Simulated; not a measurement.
**Bi3F2: a trial structure relaxed**

Aim: relax Bi3F2 from this start, anti-tetradymite type (R-3m, No. 166), and see where it ends.

Computed with an electronic-structure code (DFT PBE, scalar-relativistic, plane waves, PAW, unless a step's input says otherwise).

### Step 1. The starting structure

Symmetry: R-3m, No. 166, trigonal system. The conventional cell has a = 3.856 Å, b = 3.856 Å, c = 26.815 Å, α = 90.00°, β = 90.00°, γ = 120.00°. Around Bi (site symmetry -3m) lie 6 F at 2.86 Å. Around Bi (site symmetry 3m) lie 3 F at 2.70 Å. Around F (site symmetry 3m) lie 6 Bi at 2.70 to 2.86 Å.

Coordinates:

```
Bi F
1.0
     1.92823    1.11326    8.93831
    -1.92823    1.11326    8.93831
     0.00000   -2.22652    8.93831
Bi F
3 2
Direct
  0.00000 0.00000 0.00000
  0.20950 0.20950 0.20950
  0.79050 0.79050 0.79050
  0.40000 0.40000 0.40000
  0.60000 0.60000 0.60000
```

### Step 2. A first look at the start

File input.yaml:

```yaml
crystal:
  lattice:
    - [1.9282260695, 1.1132618403, 8.9383059358]
    - [-1.9282260695, 1.1132618403, 8.9383059358]
    - [0.0, -2.2265236806, 8.9383059358]
  atoms:
    - { symbol: Bi, position: [0.0, 0.0, 0.0] }
    - { symbol: Bi, position: [0.2095, 0.2095, 0.2095] }
    - { symbol: Bi, position: [0.7905, 0.7905, 0.7905] }
    - { symbol: F, position: [0.4, 0.4, 0.4] }
    - { symbol: F, position: [0.6, 0.6, 0.6] }
basis:
  ecutwfc: 420
kpoints:
  mp_grid: { grid: [6, 6, 6] }
hamiltonian:
  xc: pbe
scf:
  occupations: { method: gaussian, width: 0.1 }
  lower_state_search: "off"
output:
  forces: true
  stress: true
  eigenvalues: true
```

Command:

```bash
$ dft run input.yaml --threads 1 --pin off --max-ram 2560MiB --backend cpu --events-out ev --progress --plain --runs-dir out
```

The program printed, cut to the lines that bear on the results:

```text
[...]
SCF converged after 7 iterations
Free energy (F): -38804.775335 eV
[...]
E sigma→0 (E₀):  -38804.771077 eV
Entropy (-TS):   -0.008515 eV (-1.703 meV/atom)
Fermi energy:    10.292981 eV
[...]
--- Forces (eV/Å), atoms counted from 1 ---
  atom   1  Bi    -0.00000000    -0.00000000    -0.00000000
  atom   2  Bi     0.00000000     0.00000000    -0.64716820
  atom   3  Bi    -0.00000000    -0.00000000     0.64716820
  atom   4  F      0.00000000     0.00000000    -0.28328774
  atom   5  F     -0.00000000    -0.00000000     0.28328774
[...]
--- Stress (GPa, compression-positive) ---
       -0.673717      -0.000000       0.000000
       -0.000000      -0.673717      -0.000000
        0.000000      -0.000000       4.182221
  P = ⅓ Tr σ = 0.9449 GPa (9.449 kbar)
--- Band table (eV; the first three rows and the last of 32) ---
[...]
```

Run time: 6.4 s. Hardware: 1 thread of Arm Neoverse V2, shared host; peak memory 0.39 GiB.

The probe gives pressure 0.9 GPa, largest force 0.65 eV/Å, gap on this mesh none (metal). With stress or forces this large, a rough relaxation on a coarse mesh goes ahead of the careful one.

### Step 3. Rough relaxation on the coarse mesh

input.yaml: that of step 2 with these lines changed.

```diff
@@ -24 +24,6 @@
   eigenvalues: true
+relax:
+  adjacent_minimum: "off"
+  f_tol: 0.04
+  max_steps: 70
+  cell: { stress_tol: 0.4 }
```

Command:

```bash
$ dft run input.yaml --threads 1 --pin off --max-ram 2560MiB --backend cpu --events-out ev --progress --plain --runs-dir out
```

The program printed:

```text
Warning: RAYON_NUM_THREADS=1 ignored (pool sized by the plan → 1); use --threads N
basis.fft_grid_basis auto: the FFT boxes are laid along the combinations [[1, 0, -1], [0, 1, -1], [0, 0, 1]] of the cell's own vectors, 3.856, 3.856 and 9.211 Å long. The dense box has 27×27×64 points. Along the cell's own vectors, as sized, it would have 64×64×64, 5.62 times as many. Of the 12 symmetry operations that the crystal satisfies within crystal.symmetry.tolerance (time reversal apart; of a slab, those that keep its plane) the dense box along the cell's own vectors carries 12, and the one as laid loses 8 of those. basis.fft_grid_basis: typed keeps the cell's own vectors: state it where this run's energies or levels are differenced outside the engine with another run's, or held beside a run that keeps those vectors.
Engine: dft, aarch64-unknown-linux-gnu
Pseudopotentials: kind: paw
Pseudopotential: Bi, paw, valence charge 15, recommended cutoff 420 eV (normal), Bi.paw
Pseudopotential: F, paw, valence charge 7, recommended cutoff 420 eV (normal), F.paw
Functional definition: PBE
  parameter kappa = 0.804
  parameter beta = 0.06672455060314922
  exchange = pbe_x(kappa = kappa, mu = beta*pi^2/3)
  correlation = pbe_c(beta = beta)
Crystal: 5 atoms, lattice volume = 115.123 Å³
Basis set: ecut = 420 eV, 2261 PW (Γ), FFT grids on a1−a3, a2−a3, a3, exchange–correlation on 54×54×128 points (8 copies of the dense FFT grid, shifted against one another)
Bands: 36, of which v1, the nominal top of the filled ones, is band 30 counted from 1 (29 counted from 0)
Symmetry: 12 space group operations
Space group: R-3m (ITA 166), of the structure as read, at distance tolerance 4.9e-5 Å
k-points: 32 of 216
Non-local potential: Bi, projectors of the file, l = 0: 2, l = 1: 2, l = 2: 2, l = 3: 2
Non-local potential: F, projectors of the file, l = 0: 2, l = 1: 2, l = 2: 1
PAW form: soft (Blöchl's): semilocal exchange-correlation on the pseudo side does not see the compensation charge
PAW one-centre angular grid: Bi, 590 points (default); XC on 64 Gauss nodes
PAW one-centre angular grid: F, 110 points (default); XC on 64 Gauss nodes
Initial density: superposition of atomic densities (neutral atoms: chi_scale 0, normalization atom), corrected by the library's trained network
Initial wavefunctions: pseudopotential atomic-orbital guess
Functional: x = pbe(κ = 0.804, μ = 0.2195149727645171), c = pbe(β = 0.06672455060314922)
SCF iter   1: F=—  HF=-38804.789099 eV  |F-HF|=—  |Δ(HF+E_count)|=         —  Δρ=5.96e-3  dr2=9.86e-2  ethr=1.77e-3  ⟨swp⟩=8.1  Hψ=5369  notcnv=0
preconditioner: auto → Kerker (q_TF=auto, 2.441 Å⁻¹)  [metal: Δε(μ)=0.033 eV  Ē_g=18.331 eV  σ=0.100 eV  W_gap=0.18  n_scr=30 (ndim 8)  ℏωp=26.6 eV  f_vac=0.000  D(μ)=1.92/eV (n_scr^D=4)]
SCF iter   2: F=—  HF=-38804.780948 eV  |F-HF|=—  |Δ(HF+E_count)|=   8.15e-3  Δρ=3.02e-3  dr2=3.94e-2  ethr=1.67e-4  ⟨swp⟩=1.0  Hψ=1408  notcnv=0
SCF iter   3: F=—  HF=-38804.775691 eV  |F-HF|=—  |Δ(HF+E_count)|=   5.26e-3  Δρ=6.73e-4  dr2=2.93e-3  ethr=6.68e-5  ⟨swp⟩=1.1  Hψ=1128  notcnv=0
SCF iter   4: F=—  HF=-38804.775330 eV  |F-HF|=—  |Δ(HF+E_count)|=   3.62e-4  Δρ=2.56e-4  dr2=1.18e-4  ethr=4.97e-6  ⟨swp⟩=1.6  Hψ=1167  notcnv=0
SCF iter   5: F=—  HF=-38804.775342 eV  |F-HF|=—  |Δ(HF+E_count)|=   1.24e-5  Δρ=7.45e-5  dr2=9.07e-6  ethr=2.00e-7  ⟨swp⟩=2.0  Hψ=1487  notcnv=0
SCF iter   6: F=—  HF=-38804.775335 eV  |F-HF|=—  |Δ(HF+E_count)|=   7.32e-6  Δρ=2.17e-5  dr2=9.17e-7  ethr=1.54e-8  ⟨swp⟩=2.0  Hψ=1522  notcnv=0
SCF iter   7: F=-38804.775335 eV  HF=-38804.775335 eV  |F-HF|=3.37e-8  |Δ(HF+E_count)|=   3.21e-8  Δρ=6.64e-6  dr2=8.93e-8  ethr=1.69e-10  ⟨swp⟩=9.7  Hψ=5762  notcnv=0
SCF 1 converged in 7 iterations: F = -38804.775335 eV  dr2 = 8.93e-8
relax step   1: F+E_penalty+E_count = -38804.77533478 eV  Δ(F+E_penalty+E_count) = +0.000e0 eV  max|allowed force component| = 6.472e-1 eV/Å  Δτ_max = 0.0000 Å  P = +0.945 GPa  Ω = 115.123 Å³  (7 SCF iters, dr2 threshold 1.00e-7 eV, accepted)
[... from here on, the SCF cycles and remarks between the steps are left out ...]
relax step   2: F+E_penalty+E_count = -38804.87873705 eV  Δ(F+E_penalty+E_count) = -1.034e-1 eV  max|allowed force component| = 1.154e0 eV/Å  Δτ_max = 0.1948 Å  P = +2.412 GPa  Ω = 116.210 Å³  energy of the carried Pulay correction = -1.644e-3 eV  (8 SCF iters, dr2 threshold 5.00e-7 eV, accepted)
relax step   3: F+E_penalty+E_count = -38805.09751663 eV  Δ(F+E_penalty+E_count) = -2.188e-1 eV  max|allowed force component| = 2.019e-1 eV/Å  Δτ_max = 0.1969 Å  P = -0.121 GPa  Ω = 118.622 Å³  energy of the carried Pulay correction = -5.236e-3 eV  (10 SCF iters, dr2 threshold 5.00e-7 eV, accepted)
relax step   4: F+E_penalty+E_count = -38805.12904294 eV  Δ(F+E_penalty+E_count) = -3.153e-2 eV  max|allowed force component| = 6.741e-2 eV/Å  Δτ_max = 0.0580 Å  P = +0.393 GPa  Ω = 118.566 Å³  energy of the carried Pulay correction = -5.152e-3 eV  (9 SCF iters, dr2 threshold 5.00e-7 eV, accepted)
relax step   5: F+E_penalty+E_count = -38805.13333338 eV  Δ(F+E_penalty+E_count) = -4.290e-3 eV  max|allowed force component| = 9.013e-2 eV/Å  Δτ_max = 0.0388 Å  P = -0.656 GPa  Ω = 119.917 Å³  energy of the carried Pulay correction = -7.134e-3 eV  (6 SCF iters, dr2 threshold 5.00e-7 eV, accepted)
relax step   6: F+E_penalty+E_count = -38805.14905076 eV  Δ(F+E_penalty+E_count) = -1.572e-2 eV  max|allowed force component| = 1.530e-1 eV/Å  Δτ_max = 0.0460 Å  P = -0.753 GPa  Ω = 118.882 Å³  energy of the carried Pulay correction = -5.618e-3 eV  (9 SCF iters, dr2 threshold 5.00e-7 eV, accepted)
relax step   7: F+E_penalty+E_count = -38805.17623476 eV  Δ(F+E_penalty+E_count) = -2.718e-2 eV  max|allowed force component| = 1.801e-1 eV/Å  Δτ_max = 0.0745 Å  P = -0.982 GPa  Ω = 117.612 Å³  energy of the carried Pulay correction = -3.740e-3 eV  (8 SCF iters, dr2 threshold 5.00e-7 eV, accepted)
relax step   8: F+E_penalty+E_count = -38805.11490272 eV  Δ(F+E_penalty+E_count) = +6.133e-2 eV  max|allowed force component| = 2.937e-1 eV/Å  Δτ_max = 0.1975 Å  P = +1.260 GPa  Ω = 111.852 Å³  energy of the carried Pulay correction = +5.040e-3 eV  (9 SCF iters, dr2 threshold 5.00e-7 eV, rejected (line search))
relax step   9: F+E_penalty+E_count = -38805.18055091 eV  Δ(F+E_penalty+E_count) = -4.316e-3 eV  max|allowed force component| = 1.286e-1 eV/Å  Δτ_max = 0.0716 Å  P = +0.591 GPa  Ω = 112.954 Å³  energy of the carried Pulay correction = +3.325e-3 eV  (11 SCF iters, rejected (line search))
relax step  10: F+E_penalty+E_count = -38805.18919518 eV  Δ(F+E_penalty+E_count) = -1.296e-2 eV  max|allowed force component| = 1.290e-1 eV/Å  Δτ_max = 0.0330 Å  P = -0.496 GPa  Ω = 115.459 Å³  energy of the carried Pulay correction = -5.098e-4 eV  (11 SCF iters, accepted)
relax step  11: F+E_penalty+E_count = -38805.19310701 eV  Δ(F+E_penalty+E_count) = -3.912e-3 eV  max|allowed force component| = 1.679e-2 eV/Å  Δτ_max = 0.0101 Å  P = +0.409 GPa  Ω = 114.326 Å³  energy of the carried Pulay correction = +1.214e-3 eV  (6 SCF iters, dr2 threshold 5.00e-7 eV, accepted)
relax step  12: F+E_penalty+E_count = -38805.19201012 eV  Δ(F+E_penalty+E_count) = +1.097e-3 eV  max|allowed force component| = 7.401e-3 eV/Å  Δτ_max = 0.0014 Å  P = -0.095 GPa  Ω = 115.367 Å³  energy of the carried Pulay correction = -3.707e-4 eV  (6 SCF iters, dr2 threshold 4.94e-7 eV, accepted)
relax step  13: F+E_penalty+E_count = -38805.24186931 eV  Δ(F+E_penalty+E_count) = -4.986e-2 eV  max|allowed force component| = 8.734e-3 eV/Å  Δτ_max = 0.0000 Å  P = +0.471 GPa  Ω = 115.367 Å³  stress off target by 1.72e0 GPa  SCF on the basis re-selected at this cell (its energy is not comparable with the rows above)  (7 SCF iters)
relax step  14: F+E_penalty+E_count = -38805.25918603 eV  Δ(F+E_penalty+E_count) = -1.732e-2 eV  max|allowed force component| = 8.412e-2 eV/Å  Δτ_max = 0.0177 Å  P = +0.061 GPa  Ω = 115.608 Å³  energy of the carried Pulay correction = -6.063e-4 eV  (6 SCF iters, dr2 threshold 5.00e-7 eV, accepted)
relax step  15: F+E_penalty+E_count = -38805.29691081 eV  Δ(F+E_penalty+E_count) = -3.772e-2 eV  max|allowed force component| = 1.626e-1 eV/Å  Δτ_max = 0.0336 Å  P = -0.216 GPa  Ω = 114.833 Å³  energy of the carried Pulay correction = +2.520e-4 eV  (6 SCF iters, dr2 threshold 5.00e-7 eV, accepted)
relax step  16: F+E_penalty+E_count = -38805.34256315 eV  Δ(F+E_penalty+E_count) = -4.565e-2 eV  max|allowed force component| = 1.713e-1 eV/Å  Δτ_max = 0.0836 Å  P = +0.047 GPa  Ω = 112.013 Å³  energy of the carried Pulay correction = +3.496e-3 eV  (9 SCF iters, dr2 threshold 5.00e-7 eV, accepted)
relax step  17: F+E_penalty+E_count = -38805.35883035 eV  Δ(F+E_penalty+E_count) = -1.627e-2 eV  max|allowed force component| = 3.112e-1 eV/Å  Δτ_max = 0.1087 Å  P = +0.771 GPa  Ω = 111.369 Å³  energy of the carried Pulay correction = +4.139e-3 eV  (9 SCF iters, dr2 threshold 5.00e-7 eV, accepted)
relax step  18: F+E_penalty+E_count = -38805.34584516 eV  Δ(F+E_penalty+E_count) = +1.299e-2 eV  max|allowed force component| = 8.739e-2 eV/Å  Δτ_max = 0.0290 Å  P = +0.163 GPa  Ω = 113.755 Å³  energy of the carried Pulay correction = +1.447e-3 eV  (7 SCF iters, dr2 threshold 5.00e-7 eV, rejected (line search))
relax step  19: F+E_penalty+E_count = -38805.37989171 eV  Δ(F+E_penalty+E_count) = -2.106e-2 eV  max|allowed force component| = 5.075e-2 eV/Å  Δτ_max = 0.0517 Å  P = +0.353 GPa  Ω = 113.375 Å³  energy of the carried Pulay correction = +1.602e-3 eV  (10 SCF iters, accepted)
relax step  20: F+E_penalty+E_count = -38805.37796121 eV  Δ(F+E_penalty+E_count) = +1.930e-3 eV  max|allowed force component| = 6.725e-2 eV/Å  Δτ_max = 0.0213 Å  P = -0.296 GPa  Ω = 114.239 Å³  energy of the carried Pulay correction = +4.100e-4 eV  (7 SCF iters, dr2 threshold 5.00e-7 eV, rejected (line search))
relax step  21: F+E_penalty+E_count = -38805.38056578 eV  Δ(F+E_penalty+E_count) = -6.741e-4 eV  max|allowed force component| = 7.904e-3 eV/Å  Δτ_max = 0.0053 Å  P = +0.086 GPa  Ω = 113.826 Å³  energy of the carried Pulay correction = +9.798e-4 eV  (10 SCF iters, accepted)
relax step  22: F+E_penalty+E_count = -38805.41618020 eV  Δ(F+E_penalty+E_count) = -3.561e-2 eV  max|allowed force component| = 7.535e-3 eV/Å  Δτ_max = 0.0000 Å  P = +0.511 GPa  Ω = 113.826 Å³  stress off target by 1.44e0 GPa  SCF on the basis re-selected at this cell (its energy is not comparable with the rows above)  (7 SCF iters)
relax step  23: F+E_penalty+E_count = -38805.42320090 eV  Δ(F+E_penalty+E_count) = -7.021e-3 eV  max|allowed force component| = 1.304e-2 eV/Å  Δτ_max = 0.0173 Å  P = +0.313 GPa  Ω = 114.649 Å³  energy of the carried Pulay correction = -1.281e-3 eV  (8 SCF iters, dr2 threshold 5.00e-7 eV, accepted)
relax step  24: F+E_penalty+E_count = -38805.42678484 eV  Δ(F+E_penalty+E_count) = -3.584e-3 eV  max|allowed force component| = 6.035e-3 eV/Å  Δτ_max = 0.0225 Å  P = +0.079 GPa  Ω = 115.875 Å³  energy of the carried Pulay correction = -3.177e-3 eV  (7 SCF iters, dr2 threshold 5.00e-7 eV, accepted)
relax step  25: F+E_penalty+E_count = -38805.43097488 eV  Δ(F+E_penalty+E_count) = -4.190e-3 eV  max|allowed force component| = 6.506e-3 eV/Å  Δτ_max = 0.0000 Å  P = +0.143 GPa  Ω = 115.875 Å³  stress off target by 2.75e-1 GPa  SCF on the basis re-selected at this cell (its energy is not comparable with the rows above)  (6 SCF iters)
basis re-selected at this cell: Δ(F+E_penalty+E_count) = -4.190e-3 eV, ΔP = +0.064 GPa vs the last step (what re-selecting the basis moved, of the pressure what is left beyond the Pulay correction that the steps carried, after the strain that the cell walked since its last selection, with what the two solves' SCF thresholds leave and, on support functions, any second-order correction that the steps lacked; it is no measure of the basis error at this ecutwfc). This SCF's stress stands 2.75e-1 GPa from its target on what of the cell is left free (relax.cell.stress_tol is 4.00e-1 GPa) and its largest allowed force component is 6.51e-3 eV/Å (relax.f_tol is 4.00e-2 eV/Å): within both
SCF converged after 6 iterations
Free energy (F): -38805.430975 eV
Harris-Foulkes:  -38805.430975 eV  (|F-HF|=1.16e-10)
Internal energy: -38805.408048 eV  (E = F + TS)
E sigma→0 (E₀):  -38805.419511 eV
Entropy (-TS):   -0.022927 eV (-4.585 meV/atom)
Fermi energy:    9.887183 eV
--- Per-component energies (eV) ---
  E_band       = -340.812209
  E_kinetic    = 1315.399820
  E_local      = -5492.014414  (includes V_loc(G=0)·N_el)
  E_nonlocal   = 1828.675441
  E_hartree    = 1816.570902
  E_xc         = -613.972090
  E_vxc        = -637.518599  (∫ρ·V_xc dr)
  E_paw        = -32388.574113  (= ΣΔE_a)
  E_vpaw       = -988.499271  (= ΣTr[D̂ρ^β])
  E_aug_tail   = 0.002790  (compensation charges beyond the density's cutoff)
  E_ewald      = -5271.496383
  E_smearing   = -0.022927  (= −TS)
  E_closure    = 0.000000  (closes the sum)
  Σ components = -38805.430975   (vs F -38805.430975, Δ=0.00e0)
--- Forces (eV/Å), atoms counted from 1 ---
  atom   1  Bi    -0.00000000     0.00000000     0.00000000
  atom   2  Bi    -0.00000000     0.00000000     0.00460711
  atom   3  Bi     0.00000000    -0.00000000    -0.00460711
  atom   4  F      0.00000000     0.00000000     0.00650574
  atom   5  F     -0.00000000    -0.00000000    -0.00650574
  max |Σ_I F_I| component: 3.47e-18 eV/Å
--- Stress (GPa, compression-positive) ---
        0.076798      -0.000000       0.000000
       -0.000000       0.076798       0.000000
        0.000000       0.000000       0.274994
  P = ⅓ Tr σ = 0.1429 GPa (1.429 kbar)
--- Band table (eV; the first three rows and the last of 32) ---
  k-point 0: bands = ["-14.0948", "-13.9192", "-13.9192", "-13.9044", "-13.9044", "-13.1881", "-13.1830", "-13.1428", "-13.1428", "-13.1422", "-13.1422", "-13.1039", "-13.0652", "-13.0652", "-13.0349", "-12.9950", "-12.9950", "-3.6695", "-2.7553", "-1.6847", "4.8314", "5.2597", "5.7870", "5.7870", "5.8701", "5.8701", "7.3151", "9.3719", "12.1730", "14.4922", "14.4922", "14.9250", "14.9250", "15.6135", "15.6135", "16.4481"]
[... 3 lines left out ...]
--- Relaxed structure (22 steps of the walk, 18 accepted, 3 SCFs on fresh bases) ---
  F+E_penalty+E_count = -38805.43097488 eV   max|allowed force component| = 6.506e-3 eV/Å   (the final SCF, on the basis selected at the relaxed cell)
  cell:  # Å, volume = 115.8754 Å³
    - [1.7031611249209924, 0.9833205339464415, 11.53158713873193]
    - [-1.7031611249209924, 0.9833205339464415, 11.53158713873193]
    - [-4.317301241158591e-32, -1.966641067892883, 11.53158713873193]
  atoms:
    - { symbol: Bi, position: [1.8113893794575126e-19, 1.811389379457525e-19, 1.8113893794575155e-19] }
    - { symbol: Bi, position: [0.2058692485767546, 0.2058692485767546, 0.2058692485767546] }
    - { symbol: Bi, position: [0.7941307514232459, 0.7941307514232459, 0.7941307514232459] }
    - { symbol: F, position: [0.38493749194115495, 0.38493749194115495, 0.38493749194115495] }
    - { symbol: F, position: [0.6150625080588452, 0.6150625080588452, 0.6150625080588452] }
```

Run time: 3.4 min. Hardware: 1 thread of Arm Neoverse V2, shared host; peak memory 0.42 GiB.

Relaxation path:

```
step  E - E(step 1) (eV/cell)  largest force component (eV/Å)  pressure (GPa)  volume (Å³)
   1                   0.0000                          0.6472            0.94       115.12
   2                  -0.1034                          1.1542            2.41       116.21
   3                  -0.3222                          0.2019           -0.12       118.62
   4                  -0.3537                          0.0674            0.39       118.57
   5                  -0.3580                          0.0901           -0.66       119.92
   6                  -0.3737                          0.1530           -0.75       118.88
   7                  -0.4009                          0.1801           -0.98       117.61
   8                  -0.3396                          0.2937            1.26       111.85
   9                  -0.4052                          0.1286            0.59       112.95
  10                  -0.4139                          0.1290           -0.50       115.46
  11                  -0.4178                          0.0168            0.41       114.33
  12                  -0.4167                          0.0074           -0.09       115.37
  13                  -0.4665                          0.0087            0.47       115.37
  14                  -0.4839                          0.0841            0.06       115.61
  15                  -0.5216                          0.1626           -0.22       114.83
  16                  -0.5672                          0.1713            0.05       112.01
  17                  -0.5835                          0.3112            0.77       111.37
  18                  -0.5705                          0.0874            0.16       113.75
  19                  -0.6046                          0.0507            0.35       113.38
  20                  -0.6026                          0.0673           -0.30       114.24
  21                  -0.6052                          0.0079            0.09       113.83
  22                  -0.6408                          0.0075            0.51       113.83
  23                  -0.6479                          0.0130            0.31       114.65
  24                  -0.6515                          0.0060            0.08       115.88
  25                  -0.6556                          0.0065            0.14       115.88
```

Step 1 is the start. Steps 13, 22, 25 each repeat the geometry before them on a plane-wave basis chosen anew, so the energy can jump there without any move. Steps 8, 9, 18, 20 were tried and not accepted. The walk judges its steps with a correction for the finite basis (Pulay term) that this column leaves out, so accepted steps can climb here and lower ones be refused.

Lengths and angles in the start's conventional setting:

|  | before | after | change |
| --- | --- | --- | --- |
| a (Å) | 3.856 | 3.406 | -11.7 % |
| b (Å) | 3.856 | 3.406 | -11.7 % |
| c (Å) | 26.815 | 34.595 | +29.0 % |
| volume (Å³/atom) | 23.02 | 23.18 | +0.7 % |
| shortest distance (Å) | 2.703 | 2.656 | -1.7 % |
| space group (0.01 Å) | R-3m | R-3m | same |

Forces and stress were held to the start's 12 operations: a distortion of lower symmetry was not tested.

(Continued in part 2 of 2.)
